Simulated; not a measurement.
# TlPSe4: one candidate structure, part 2 of 2

Aim: relax TlPSe4 from this start, HoCdCu4 type (F-43m, No. 216), and see where it ends.

DFT PBE, scalar-relativistic, plane waves, PAW. Earlier steps stand in the parts before.

## (4) Changed: ecutwfc 700 eV

Input file input.yaml:

```yaml
crystal:
  lattice:
    - [0.0, 4.1133912258, 4.1133912258]
    - [4.1133912258, 0.0, 4.1133912258]
    - [4.1133912258, 4.1133912258, 0.0]
  atoms:
    - { symbol: Tl, position: [0.25, 0.25, 0.25] }
    - { symbol: P, position: [0.0, 0.0, 0.0] }
    - { symbol: Se, position: [0.6273772113, 0.117868366, 0.6273772113] }
    - { symbol: Se, position: [0.6273772113, 0.6273772113, 0.117868366] }
    - { symbol: Se, position: [0.6273772113, 0.6273772113, 0.6273772113] }
    - { symbol: Se, position: [0.117868366, 0.6273772113, 0.6273772113] }
basis:
  ecutwfc: "700 eV"
kpoints:
  mp_grid: { grid: [8, 8, 8] }
hamiltonian:
  xc: pbe
scf:
  occupations: { method: gaussian, width: 0.1 }
output:
  forces: true
  eigenvalues: true
  stress: true
```

Command:

```console
$ dft run input.yaml --threads 1 --pin off --max-ram 2560MiB --backend cpu --events-out ev --progress --plain --runs-dir out
```

What it wrote, cut to the lines that bear on the results:

```text
Warning: RAYON_NUM_THREADS=1 ignored (pool sized by the plan → 1); use --threads N
[...]
Pseudopotentials: kind: paw
Pseudopotential: Tl, paw, valence charge 13, recommended cutoff 420 eV (normal), Tl.paw
Pseudopotential: P, paw, valence charge 5, recommended cutoff 420 eV (normal), P.paw
Pseudopotential: Se, paw, valence charge 16, recommended cutoff 420 eV (normal), Se.paw
Functional definition: PBE
[...]
Crystal: 6 atoms, lattice volume = 139.197 Å³
Basis set: ecut = 700 eV, 5817 PW (Γ), exchange–correlation on 108×108×108 points (8 copies of the dense FFT grid, shifted against one another)
Bands: 50, of which v1, the nominal top of the filled ones, is band 41 counted from 1 (40 counted from 0)
Symmetry: 24 space group operations
Space group: F-43m (ITA 216), of the structure as read, at distance tolerance 5.2e-5 Å
k-points: 29 of 512 (time reversal used)
[...]
SCF iter   8: F=-34072.071265 eV  HF=-34072.071265 eV  |F-HF|=5.41e-9  |Δ(HF+E_count)|=   1.76e-8  Δρ=2.04e-6  dr2=1.08e-8  ethr=1.22e-10  ⟨swp⟩=10.3  Hψ=5473  notcnv=0
[...]
SCF converged after 8 iterations
Free energy (F): -34072.071265 eV
[...]
E sigma→0 (E₀):  -34072.052506 eV
Entropy (-TS):   -0.037517 eV (-6.253 meV/atom)
Fermi energy:    9.278622 eV
[...]
--- Forces (eV/Å), atoms counted from 1 ---
  atom   1  Tl    -0.00000000    -0.00000000    -0.00000000
  atom   2  P     -0.00000000     0.00000000    -0.00000000
  atom   3  Se    -0.00282626     0.00282626    -0.00282626
  atom   4  Se    -0.00282626    -0.00282626     0.00282626
  atom   5  Se     0.00282626     0.00282626     0.00282626
  atom   6  Se     0.00282626    -0.00282626    -0.00282626
[...]
--- Stress (GPa, compression-positive) ---
        0.028858       0.000000       0.000000
        0.000000       0.028858      -0.000000
        0.000000      -0.000000       0.028858
  P = ⅓ Tr σ = 0.0289 GPa (0.289 kbar)
--- Band table (eV; the first three rows and the last of 29) ---
[...]
```

Wall time 31 s (1 thread of Arm Neoverse V2, shared host); peak memory 0.64 GiB.

| run | ending | energy change | pressure (GPa) | gap (eV) | force (eV/Å) | cycles | time |
| --- | --- | --- | --- | --- | --- | --- | --- |
| step 3 | converged | 0 | 0.0 | 0.00 | 0.00 | - | 70 s |
| variant | converged | -0.7 meV/atom | 0.0 | 0.00 | 0.00 | 8 | 31 s |

Changing the cutoff moves the energy by -0.7 meV/atom. More plane waves (700 against 420 eV) lower the energy, so the reference carries about that much basis error.

## (5) Results

What follows sums up all 2 parts. Changes of volume or cell count from the first structure of part 1.

Formation energies count from the elements, computed with the same settings in runs not shown here.

```
                          quantity                                                                      value
               cell (conventional)  a = 8.227 Å, b = 8.227 Å, c = 8.227 Å, α = 90.00°, β = 90.00°, γ = 90.00°
                       space group                                                            F-43m (No. 216)
                            volume                                                              23.20 Å³/atom
                   gap on the mesh                                                               none (metal)
formation energy from the elements                                                             +0.682 eV/atom
```

**Reading.** The space group stayed F-43m, and from the first guess the volume went from 23.47 to 23.20 Å³/atom. The formation energy of +0.68 eV/atom is positive, so the elements lie lower than this structure; another structure of the compound can lie lower. The runs treat Tl without spin-orbit coupling.
